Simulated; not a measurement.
# CH4AlClF2: the cost of one run

Method: PBE0-D4, def2-SVP first, then def2-TZVP; program: unnamed code, Gaussian basis.

152 further runs of the same task are left out: 152 set aside as unsound or not needed.

### 1 Starting geometry

The guess: 9 atoms, charge 0, spin multiplicity 1.

Atoms are counted from 1 here; the program's logs count them from 0.

Bond lengths: Al1–Cl2 2.213 Å, Al1–F3 1.649 Å, Al1–F4 1.649 Å, Al1–H5 1.777 Å, Al1–C6 2.062 Å, Cl2–H5 1.454 Å, C6–H7 1.092 Å, C6–H8 1.092 Å, C6–H9 1.098 Å. Angles: Cl2–Al1–F3 107.9°, Cl2–Al1–F4 107.9°, Cl2–Al1–H5 40.9°, Cl2–Al1–C6 93.9°, F3–Al1–F4 118.6°, F3–Al1–H5 120.0°, F3–Al1–C6 113.0°, F4–Al1–H5 119.9°, F4–Al1–C6 112.6°, H5–Al1–C6 52.9°, Al1–Cl2–H5 53.2°, Al1–H5–Cl2 85.9°, Al1–C6–H7 118.8°, Al1–C6–H8 120.9°, Al1–C6–H9 98.6°, H7–C6–H8 107.5°, H7–C6–H9 104.1°, H8–C6–H9 103.9°.

As a file:

```xyz
9

Al   -0.80570   -0.33660   -0.57110
Cl   -0.15150   -2.26490    0.29680
F    -0.58930   -0.41760   -2.20350
F    -2.31340   -0.00640    0.00860
H     0.44840   -0.95980    0.52340
C     0.66390    0.75010    0.38250
H     0.58830    0.90240    1.46140
H     1.71890    0.59560    0.14560
H     0.44020    1.73730   -0.04370
```

Distances that are to change: Al1–C6 2.06 Å, Cl2–H5 1.45 Å, Al1–Cl2 2.21 Å, H5–C6 1.73 Å.

### 2 Relaxing the guess with the reacting distances held

Contents of hold/in.yaml:

```yaml
crystal:
  periodic: [false, false, false]
  atoms:
    - {symbol: Al, position_ang: [-0.805700, -0.336600, -0.571100]}
    - {symbol: Cl, position_ang: [-0.151500, -2.264900, 0.296800]}
    - {symbol: F, position_ang: [-0.589300, -0.417600, -2.203500]}
    - {symbol: F, position_ang: [-2.313400, -0.006400, 0.008600]}
    - {symbol: H, position_ang: [0.448400, -0.959800, 0.523400]}
    - {symbol: C, position_ang: [0.663900, 0.750100, 0.382500]}
    - {symbol: H, position_ang: [0.588300, 0.902400, 1.461400]}
    - {symbol: H, position_ang: [1.718900, 0.595600, 0.145600]}
    - {symbol: H, position_ang: [0.440200, 1.737300, -0.043700]}
basis:
  gaussian: {orbitals: def2-SVP}
hamiltonian: {xc: pbe0, dispersion: d4}
relax: {f_tol: 0.04, max_steps: 150, escape_saddle: false, constraints: [{distance: [0, 5]}, {distance: [1, 4]}, {distance: [0, 1]}, {distance: [4, 5]}]}
```

Command:

```sh
$ dft run in.yaml --threads 4 --pin off --events-out ev --progress --plain --max-ram 9574MiB
```

**Question.** How long does this run take on 4 threads of Arm Neoverse V2, shared host?

About 6 s.
